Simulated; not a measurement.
# HfB3Ir: from a guess to a relaxed structure, part 3 of 3

The task: take a trial cell of HfB3Ir to zero force and stress.

DFT PBE, scalar-relativistic, plane waves, PAW.

## Step 5: Final relaxation

The end of the coarse run is made exact in the group found at a tolerance of 0.06 Å and reduced to its primitive cell.

Contents of input.yaml:

```yaml
crystal:
  lattice:
    - [4.1901187312, 0.0, 0.0]
    - [-2.0950593656, 3.6287492661, 0.0]
    - [0.0, 0.0, 5.2491934401]
  atoms:
    - { symbol: Hf, position: [0.0, 0.0, 0.5] }
    - { symbol: B, position: [0.4656194906, 0.5343805094, 0.0] }
    - { symbol: B, position: [0.4656194906, 0.9312389812, 0.0] }
    - { symbol: B, position: [0.0687610188, 0.5343805094, 0.0] }
    - { symbol: Ir, position: [0.0, 0.0, 0.0] }
basis:
  ecutwfc: 420
kpoints:
  mp_grid: { grid: [12, 12, 8] }
hamiltonian:
  xc: pbe
scf:
  occupations: { method: gaussian, width: 0.1 }
output:
  forces: true
  stress: true
  eigenvalues: true
relax:
  adjacent_minimum: "off"
  f_tol: 0.01
  max_steps: 80
  cell: { stress_tol: 0.05 }
```

Command:

```
dft run input.yaml --threads 1 --pin off --max-ram 2560MiB --backend cpu --events-out ev --progress --plain --runs-dir out
```

Log:

```text
Warning: RAYON_NUM_THREADS=1 ignored (pool sized by the plan → 1); use --threads N
Engine: dft, x86_64-unknown-linux-gnu
Pseudopotentials: kind: paw
Pseudopotential: Hf, paw, valence charge 26, recommended cutoff 420 eV (normal), Hf.paw
Pseudopotential: B, paw, valence charge 3, recommended cutoff 420 eV (normal), B.paw
Pseudopotential: Ir, paw, valence charge 17, recommended cutoff 420 eV (normal), Ir.paw
Functional definition: PBE
  parameter kappa = 0.804
  parameter beta = 0.06672455060314922
  exchange = pbe_x(kappa = kappa, mu = beta*pi^2/3)
  correlation = pbe_c(beta = beta)
Crystal: 5 atoms, lattice volume = 79.813 Å³
Basis set: ecut = 420 eV, 1547 PW (Γ), exchange–correlation on 60×60×72 points (8 copies of the dense FFT grid, shifted against one another)
Bands: 32, of which v1, the nominal top of the filled ones, is band 26 counted from 1 (25 counted from 0)
Symmetry: 12 space group operations
Space group: P-6m2 (ITA 187), of the structure as read, at distance tolerance 4.3e-5 Å
k-points: 95 of 1152 (time reversal used)
Non-local potential: Hf, projectors of the file, l = 0: 3, l = 1: 2, l = 2: 2, l = 3: 3
Non-local potential: B, projectors of the file, l = 0: 2, l = 1: 2, l = 2: 1
Non-local potential: Ir, projectors of the file, l = 0: 3, l = 1: 2, l = 2: 2, l = 3: 1
PAW form: soft (Blöchl's): semilocal exchange-correlation on the pseudo side does not see the compensation charge
PAW one-centre angular grid: Hf, 590 points (default); XC on 64 Gauss nodes
PAW one-centre angular grid: B, 110 points (default); XC on 64 Gauss nodes
PAW one-centre angular grid: Ir, 590 points (default); XC on 64 Gauss nodes
Initial density: superposition of atomic densities (neutral atoms: chi_scale 0, normalization atom), corrected by the library's trained network
Initial wavefunctions: pseudopotential atomic-orbital guess
Functional: x = pbe(κ = 0.804, μ = 0.2195149727645171), c = pbe(β = 0.06672455060314922)
SCF iter   1: F=—  HF=-28121.850014 eV  |F-HF|=—  |Δ(HF+E_count)|=         —  Δρ=4.74e-3  dr2=2.31e-2  ethr=1.77e-3  ⟨swp⟩=5.1  Hψ=11324  notcnv=0
preconditioner: auto → Kerker (q_TF=auto, 2.540 Å⁻¹)  [metal: Δε(μ)=0.006 eV  Ē_g=10.233 eV  σ=0.100 eV  W_gap=0.03  n_scr=22 (ndim 8)  ℏωp=24.9 eV  f_vac=0.000  D(μ)=3.24/eV (n_scr^D=22)]
SCF iter   2: F=—  HF=-28121.849444 eV  |F-HF|=—  |Δ(HF+E_count)|=   5.70e-4  Δρ=2.68e-3  dr2=6.07e-3  ethr=4.44e-5  ⟨swp⟩=1.2  Hψ=3901  notcnv=0  defer=1
SCF iter   3: F=—  HF=-28121.849842 eV  |F-HF|=—  |Δ(HF+E_count)|=   3.98e-4  Δρ=1.28e-3  dr2=2.01e-3  ethr=1.17e-5  ⟨swp⟩=2.0  Hψ=4520  notcnv=0  defer=1
SCF iter   4: F=—  HF=-28121.849672 eV  |F-HF|=—  |Δ(HF+E_count)|=   1.70e-4  Δρ=5.37e-4  dr2=4.54e-4  ethr=3.86e-6  ⟨swp⟩=2.0  Hψ=5328  notcnv=0  defer=1
SCF iter   5: F=—  HF=-28121.849633 eV  |F-HF|=—  |Δ(HF+E_count)|=   3.87e-5  Δρ=2.34e-4  dr2=1.02e-4  ethr=8.72e-7  ⟨swp⟩=2.2  Hψ=4743  notcnv=0  defer=1
SCF iter   6: F=—  HF=-28121.849610 eV  |F-HF|=—  |Δ(HF+E_count)|=   2.29e-5  Δρ=9.98e-5  dr2=1.25e-5  ethr=1.97e-7  ⟨swp⟩=2.0  Hψ=4658  notcnv=0  defer=1
SCF iter   7: F=—  HF=-28121.849610 eV  |F-HF|=—  |Δ(HF+E_count)|=   5.69e-7  Δρ=3.19e-5  dr2=1.46e-6  ethr=2.40e-8  ⟨swp⟩=2.0  Hψ=5314  notcnv=0  defer=1
SCF iter   8: F=—  HF=-28121.849610 eV  |F-HF|=—  |Δ(HF+E_count)|=   1.64e-7  Δρ=7.58e-6  dr2=5.67e-8  ethr=1.92e-10  ⟨swp⟩=6.7  Hψ=13906  notcnv=0
SCF iter   9: F=-28121.849610 eV  HF=-28121.849610 eV  |F-HF|=2.29e-10  |Δ(HF+E_count)|=   1.11e-8  Δρ=2.63e-6  dr2=9.24e-9  ethr=1.09e-10  ⟨swp⟩=4.0  Hψ=9718  notcnv=0
SCF 1 converged in 9 iterations: F = -28121.849610 eV  dr2 = 9.24e-9
relax step   1: F+E_penalty+E_count = -28121.84961035 eV  Δ(F+E_penalty+E_count) = +0.000e0 eV  max|allowed force component| = 7.230e-2 eV/Å  Δτ_max = 0.0000 Å  P = -0.108 GPa  Ω = 79.813 Å³  (9 SCF iters, dr2 threshold 1.00e-7 eV, accepted)
Crystal: 5 atoms, lattice volume = 79.843 Å³
Initial density: handed on by an earlier stage of this run
Initial wavefunctions: those handed on with the density
iter 1 solved again at ethr=7.85e-8 eV; its pass at ethr=3.10e-3 eV (dr2=4.08e-5 eV) is discarded
SCF iter   1: F=—  HF=-28121.849739 eV  |F-HF|=—  |Δ(HF+E_count)|=         —  Δρ=1.67e-4  dr2=4.64e-5  ethr=7.85e-8  ⟨swp⟩=2.1  Hψ=12946  notcnv=0
preconditioner: auto → Kerker (q_TF=auto, 2.540 Å⁻¹)  [metal: Δε(μ)=0.017 eV  Ē_g=10.260 eV  σ=0.100 eV  W_gap=0.09  n_scr=22 (ndim 8)  ℏωp=24.9 eV  f_vac=0.000  D(μ)=3.36/eV (n_scr^D=22)]
SCF iter   2: F=—  HF=-28121.849729 eV  |F-HF|=—  |Δ(HF+E_count)|=   9.95e-6  Δρ=8.32e-5  dr2=9.01e-6  ethr=7.85e-8  ⟨swp⟩=2.0  Hψ=3689  notcnv=0
SCF iter   3: F=—  HF=-28121.849726 eV  |F-HF|=—  |Δ(HF+E_count)|=   2.44e-6  Δρ=2.01e-5  dr2=3.74e-7  ethr=1.73e-8  ⟨swp⟩=2.0  Hψ=4685  notcnv=0
SCF iter   4: F=-28121.849726 eV  HF=-28121.849726 eV  |F-HF|=1.22e-7  |Δ(HF+E_count)|=   3.16e-7  Δρ=1.09e-5  dr2=1.36e-7  ethr=6.28e-10  ⟨swp⟩=4.5  Hψ=10783  notcnv=0
SCF 2 converged in 4 iterations: F = -28121.849726 eV  dr2 = 1.36e-7
relax step   2: F+E_penalty+E_count = -28121.84972602 eV  Δ(F+E_penalty+E_count) = -1.157e-4 eV  max|allowed force component| = 4.281e-2 eV/Å  Δτ_max = 0.0008 Å  P = -0.096 GPa  Ω = 79.843 Å³  energy of the carried Pulay correction = -2.430e-5 eV  (4 SCF iters, dr2 threshold 3.27e-7 eV, accepted)
Crystal: 5 atoms, lattice volume = 79.803 Å³
iter 1 solved again at ethr=3.82e-7 eV; its pass at ethr=3.10e-3 eV (dr2=1.99e-4 eV) is discarded
SCF iter   1: F=—  HF=-28121.849901 eV  |F-HF|=—  |Δ(HF+E_count)|=         —  Δρ=3.19e-4  dr2=2.05e-4  ethr=3.82e-7  ⟨swp⟩=1.1  Hψ=10699  notcnv=0
preconditioner: auto → Kerker (q_TF=auto, 2.540 Å⁻¹)  [metal: Δε(μ)=0.018 eV  Ē_g=10.263 eV  σ=0.100 eV  W_gap=0.10  n_scr=22 (ndim 8)  ℏωp=24.9 eV  f_vac=0.000  D(μ)=3.34/eV (n_scr^D=22)]
SCF iter   2: F=—  HF=-28121.849863 eV  |F-HF|=—  |Δ(HF+E_count)|=   3.86e-5  Δρ=1.66e-4  dr2=4.92e-5  ethr=3.82e-7  ⟨swp⟩=1.5  Hψ=3115  notcnv=0
SCF iter   3: F=—  HF=-28121.849851 eV  |F-HF|=—  |Δ(HF+E_count)|=   1.20e-5  Δρ=3.02e-5  dr2=1.43e-6  ethr=9.46e-8  ⟨swp⟩=2.0  Hψ=4074  notcnv=0
SCF iter   4: F=—  HF=-28121.849850 eV  |F-HF|=—  |Δ(HF+E_count)|=   7.41e-7  Δρ=2.19e-5  dr2=6.36e-7  ethr=2.76e-9  ⟨swp⟩=2.0  Hψ=5427  notcnv=0
SCF iter   5: F=—  HF=-28121.849850 eV  |F-HF|=—  |Δ(HF+E_count)|=   3.03e-7  Δρ=8.37e-6  dr2=1.53e-7  ethr=1.22e-9  ⟨swp⟩=2.0  Hψ=5044  notcnv=0
SCF iter   6: F=-28121.849850 eV  HF=-28121.849850 eV  |F-HF|=1.53e-8  |Δ(HF+E_count)|=   2.85e-8  Δρ=4.97e-6  dr2=3.42e-8  ethr=2.20e-10  ⟨swp⟩=4.0  Hψ=9909  notcnv=0
SCF 3 converged in 6 iterations: F = -28121.849850 eV  dr2 = 3.42e-8
relax step   3: F+E_penalty+E_count = -28121.84984959 eV  Δ(F+E_penalty+E_count) = -1.236e-4 eV  max|allowed force component| = 2.068e-3 eV/Å  Δτ_max = 0.0012 Å  P = +0.032 GPa  Ω = 79.803 Å³  energy of the carried Pulay correction = +9.046e-6 eV  (6 SCF iters, dr2 threshold 1.15e-7 eV, accepted)
Crystal: 5 atoms, lattice volume = 79.816 Å³
iter 1 solved again at ethr=9.96e-9 eV; its pass at ethr=3.10e-3 eV (dr2=5.18e-6 eV) is discarded
SCF iter   1: F=—  HF=-28121.849848 eV  |F-HF|=—  |Δ(HF+E_count)|=         —  Δρ=5.55e-5  dr2=5.18e-6  ethr=9.96e-9  ⟨swp⟩=2.0  Hψ=13180  notcnv=0
preconditioner: auto → Kerker (q_TF=auto, 2.540 Å⁻¹)  [metal: Δε(μ)=0.018 eV  Ē_g=10.261 eV  σ=0.100 eV  W_gap=0.10  n_scr=22 (ndim 8)  ℏωp=24.9 eV  f_vac=0.000  D(μ)=3.35/eV (n_scr^D=22)]
SCF iter   2: F=—  HF=-28121.849846 eV  |F-HF|=—  |Δ(HF+E_count)|=   1.84e-6  Δρ=2.46e-5  dr2=7.72e-7  ethr=9.96e-9  ⟨swp⟩=2.0  Hψ=3328  notcnv=0
SCF iter   3: F=—  HF=-28121.849846 eV  |F-HF|=—  |Δ(HF+E_count)|=   1.44e-7  Δρ=1.28e-5  dr2=2.83e-7  ethr=1.49e-9  ⟨swp⟩=2.0  Hψ=4567  notcnv=0
SCF iter   4: F=—  HF=-28121.849846 eV  |F-HF|=—  |Δ(HF+E_count)|=   4.93e-8  Δρ=5.05e-6  dr2=3.53e-8  ethr=5.44e-10  ⟨swp⟩=2.1  Hψ=4701  notcnv=0
SCF iter   5: F=—  HF=-28121.849846 eV  |F-HF|=—  |Δ(HF+E_count)|=   6.37e-9  Δρ=2.52e-6  dr2=1.01e-8  ethr=1.65e-11  ⟨swp⟩=4.0  Hψ=10417  notcnv=0
SCF iter   6: F=-28121.849846 eV  HF=-28121.849846 eV  |F-HF|=8.22e-10  |Δ(HF+E_count)|=   1.75e-9  Δρ=1.09e-6  dr2=1.84e-9  ethr=1.65e-11  ⟨swp⟩=3.9  Hψ=9186  notcnv=0
SCF 4 converged in 6 iterations: F = -28121.849846 eV  dr2 = 1.84e-9
relax step   4: F+E_penalty+E_count = -28121.84984553 eV  Δ(F+E_penalty+E_count) = +4.063e-6 eV  max|allowed force component| = 4.605e-4 eV/Å  Δτ_max = 0.0002 Å  P = +0.008 GPa  Ω = 79.816 Å³  energy of the carried Pulay correction = -1.822e-6 eV  (6 SCF iters, dr2 threshold 8.58e-9 eV, accepted)
Initial wavefunctions: pseudopotential atomic-orbital guess (no wavefunctions were taken with the density)
iter 1 solved again at ethr=8.12e-8 eV; its pass at ethr=3.10e-3 eV (dr2=4.22e-5 eV) is discarded
SCF iter   1: F=—  HF=-28121.849845 eV  |F-HF|=—  |Δ(HF+E_count)|=         —  Δρ=1.27e-6  dr2=1.76e-9  ethr=8.12e-8  ⟨swp⟩=3.7  Hψ=19313  notcnv=0
eigensolver tolerance schedule: the retry pair's looser diagonalisation over-reported the residual by 23957.39 of it (diagonalisation noise at 1.69 of the residual, at the tolerance the schedule requests for it); recorded, not acted on — ethr = c·dr2/N_el stays at c = 1.0e-1
SCF iter   2: F=—  HF=-28121.849847 eV  |F-HF|=—  |Δ(HF+E_count)|=   1.87e-6  Δρ=8.25e-7  dr2=1.22e-9  ethr=3.39e-12  ⟨swp⟩=3.5  Hψ=7784  notcnv=0
SCF iter   3: F=—  HF=-28121.849847 eV  |F-HF|=—  |Δ(HF+E_count)|=  6.18e-11  Δρ=5.05e-7  dr2=3.97e-10  ethr=2.35e-12  ⟨swp⟩=2.0  Hψ=3616  notcnv=0
SCF iter   4: F=—  HF=-28121.849847 eV  |F-HF|=—  |Δ(HF+E_count)|=  3.64e-11  Δρ=2.41e-7  dr2=7.09e-11  ethr=1.00e-12  ⟨swp⟩=2.3  Hψ=4058  notcnv=0
SCF iter   5: F=-28121.849847 eV  HF=-28121.849847 eV  |F-HF|=7.28e-12  |Δ(HF+E_count)|=  7.28e-12  Δρ=9.84e-8  dr2=7.02e-12  ethr=1.00e-12  ⟨swp⟩=4.6  Hψ=10003  notcnv=0
SCF 5 converged in 5 iterations: F = -28121.849847 eV  dr2 = 7.02e-12
relax step   5: F+E_penalty+E_count = -28121.84984715 eV  Δ(F+E_penalty+E_count) = -1.619e-6 eV  max|allowed force component| = 4.524e-4 eV/Å  Δτ_max = 0.0000 Å  P = +0.008 GPa  Ω = 79.816 Å³  stress off target by 2.36e-2 GPa  SCF on the basis re-selected at this cell (its energy is not comparable with the rows above)  (5 SCF iters)
basis re-selected at this cell: Δ(F+E_penalty+E_count) = -1.619e-6 eV, ΔP = +0.000 GPa vs the last step (what re-selecting the basis moved, of the pressure what is left beyond the Pulay correction that the steps carried, after the strain that the cell walked since its last selection, with what the two solves' SCF thresholds leave and, on support functions, any second-order correction that the steps lacked; it is no measure of the basis error at this ecutwfc). This SCF's stress stands 2.36e-2 GPa from its target on what of the cell is left free (relax.cell.stress_tol is 5.00e-2 GPa) and its largest allowed force component is 4.52e-4 eV/Å (relax.f_tol is 1.00e-2 eV/Å): within both
SCF converged after 5 iterations
Free energy (F): -28121.849847 eV
Harris-Foulkes:  -28121.849847 eV  (|F-HF|=7.28e-12)
Internal energy: -28121.833086 eV  (E = F + TS)
E sigma→0 (E₀):  -28121.841466 eV
Entropy (-TS):   -0.016761 eV (-3.352 meV/atom)
Fermi energy:    12.249520 eV
--- Per-component energies (eV) ---
  E_band       = -471.598250
  E_kinetic    = 1182.533377
  E_local      = -8984.153590  (includes V_loc(G=0)·N_el)
  E_nonlocal   = -1138.153236
  E_hartree    = 3978.310320
  E_xc         = -659.907730
  E_vxc        = -674.650397  (∫ρ·V_xc dr)
  E_paw        = -16385.171740  (= ΣΔE_a)
  E_vpaw       = 1186.204996  (= ΣTr[D̂ρ^β])
  E_aug_tail   = 0.000034  (compensation charges beyond the density's cutoff)
  E_ewald      = -6115.290521
  E_smearing   = -0.016761  (= −TS)
  E_closure    = -0.000000  (closes the sum)
  Σ components = -28121.849847   (vs F -28121.849847, Δ=0.00e0)
--- Forces (eV/Å), atoms counted from 1 ---
  atom   1  Hf     0.00000000     0.00000000    -0.00000000
  atom   2  B      0.00039181    -0.00022621    -0.00000000
  atom   3  B      0.00000000     0.00045243     0.00000000
  atom   4  B     -0.00039181    -0.00022621    -0.00000000
  atom   5  Ir    -0.00000000     0.00000000    -0.00000000
  max |Σ_I F_I| component: 3.01e-17 eV/Å
--- Stress (GPa, compression-positive) ---
        0.023616       0.000000       0.000000
        0.000000       0.023616      -0.000000
        0.000000      -0.000000      -0.023422
  P = ⅓ Tr σ = 0.0079 GPa (0.079 kbar)
--- Band table (eV; the first three rows and the last of 95) ---
  k-point 0: bands = ["-80.8319", "-51.3744", "-37.8692", "-37.8692", "-37.6524", "-19.9653", "-19.9653", "-19.8746", "-1.3840", "-1.3788", "-1.3517", "-1.3517", "-1.2969", "-1.2969", "-1.2748", "-0.7522", "5.3159", "5.3159", "6.2504", "6.9303", "7.9135", "8.1830", "8.1830", "9.8426", "9.8426", "9.9227", "12.9096", "12.9096", "14.9463", "14.9463", "15.9501", "15.9501"]
  k-point 1: bands = ["-80.8319", "-51.3746", "-37.8692", "-37.8692", "-37.6511", "-19.9655", "-19.9655", "-19.8826", "-1.3840", "-1.3788", "-1.3518", "-1.3518", "-1.2975", "-1.2975", "-1.2770", "-0.7377", "5.3191", "5.3191", "6.2938", "6.9408", "7.8422", "8.2441", "8.2441", "9.8189", "9.8189", "10.2169", "12.8310", "12.8310", "14.8074", "14.8074", "16.0734", "16.0734"]
  k-point 2: bands = ["-80.8319", "-51.3749", "-37.8691", "-37.8691", "-37.6480", "-19.9659", "-19.9659", "-19.9018", "-1.3839", "-1.3788", "-1.3519", "-1.3519", "-1.2987", "-1.2987", "-1.2822", "-0.7024", "5.3270", "5.3270", "6.3501", "6.8619", "7.9994", "8.4078", "8.4078", "9.7471", "9.7471", "10.8220", "12.6600", "12.6600", "14.4870", "14.4870", "15.4878", "16.3595"]
  k-point 94: bands = ["-80.8320", "-51.3749", "-37.8689", "-37.8677", "-37.6430", "-19.9833", "-19.9832", "-19.9255", "-1.3833", "-1.3804", "-1.3521", "-1.3513", "-1.3022", "-1.3020", "-1.2878", "0.6061", "3.6023", "4.8612", "5.9841", "6.7378", "7.6259", "8.2634", "9.0122", "10.4483", "11.5784", "11.6461", "12.2101", "13.3818", "13.5616", "14.2241", "14.3705", "14.9763"]
--- Relaxed structure (4 steps of the walk, 4 accepted, 1 SCFs on fresh bases) ---
  F+E_penalty+E_count = -28121.84984715 eV   max|allowed force component| = 4.524e-4 eV/Å   (the final SCF, on the basis selected at the relaxed cell)
  cell:  # Å, volume = 79.8156 Å³
    - [4.190192451397087, 4.09229275998411e-21, -7.58271268401926e-22]
    - [-2.0950962256985437, 3.6288131096556695, 3.791356342011253e-22]
    - [-9.499283488720738e-22, 2.3480523418834534e-34, 5.249152423901647]
  atoms:
    - { symbol: Hf, position: [-6.4688034041329746e-21, 7.642685996051856e-34, 0.49999999999999994] }
    - { symbol: B, position: [0.46531575574575257, 0.5346842442542473, 6.729435291222922e-21] }
    - { symbol: B, position: [0.4653157557457525, 0.930631511491505, -6.09342990194977e-36] }
    - { symbol: B, position: [0.06936848850849472, 0.5346842442542473, -6.729435291222886e-21] }
    - { symbol: Ir, position: [-6.4688034041326654e-21, 3.396749331578601e-34, 1.2249114916015196e-35] }
```

Run time: 94 s. Hardware: 1 thread of Intel Xeon at 2.70GHz, shared host; peak memory 0.52 GiB.

The steps of the relaxation:

| step | energy from step 1 (eV/cell) | largest force component (eV/Å) | pressure (GPa) | volume (Å³) |
| --- | --- | --- | --- | --- |
| 1 | 0.0000 | 0.0723 | -0.11 | 79.81 |
| 2 | -0.0001 | 0.0428 | -0.10 | 79.84 |
| 3 | -0.0002 | 0.0021 | 0.03 | 79.80 |
| 4 | -0.0002 | 0.0005 | 0.01 | 79.82 |
| 5 | -0.0002 | 0.0005 | 0.01 | 79.82 |

Step 1 is the start. Step 5 repeats the geometry before it on a plane-wave basis chosen anew for that cell, so its energy need not be comparable with the rows above.

|  | before | after | change |
| --- | --- | --- | --- |
| a (Å) | 4.190 | 4.190 | 0.0 % |
| b (Å) | 4.190 | 4.190 | 0.0 % |
| c (Å) | 5.249 | 5.249 | 0.0 % |
| volume (Å³/atom) | 15.96 | 15.96 | 0.0 % |
| shortest distance (Å) | 1.663 | 1.659 | -0.2 % |
| space group (0.01 Å) | P-6m2 | P-6m2 | same |

Forces and stress were held to the start's 12 operations: a distortion of lower symmetry was not tested.

## Step 6: What came out

This closing draws on all 3 parts. Changes of volume or cell count from the first structure of part 1.

```
                              quantity                                                                       value
symmetry at the end (tolerance 0.05 Å)                                                 space group P-6m2 (No. 187)
                     conventional cell  a = 4.190 Å, b = 4.190 Å, c = 5.249 Å, α = 90.00°, β = 90.00°, γ = 120.00°
                                volume                                                               15.96 Å³/atom
              energy over the elements                                                               +0.52 eV/atom
                       gap on the mesh                                                                none (metal)
```

**Reading.** The symmetry goes from space group P3m1 (No. 156) to space group P-6m2 (No. 187), and the volume per atom grows by 41.7 % from the first guess. The formation energy is positive, so the separate elements lie lower. No finished test with a distortion of lower symmetry is shown, so the end may be a saddle point. Spin-orbit coupling is left out for Hf, Ir. Where forces pass 15 eV/Å atoms stand far too close, the PAW spheres overlap strongly and those numbers are rough. Other magnetic orders were not searched.
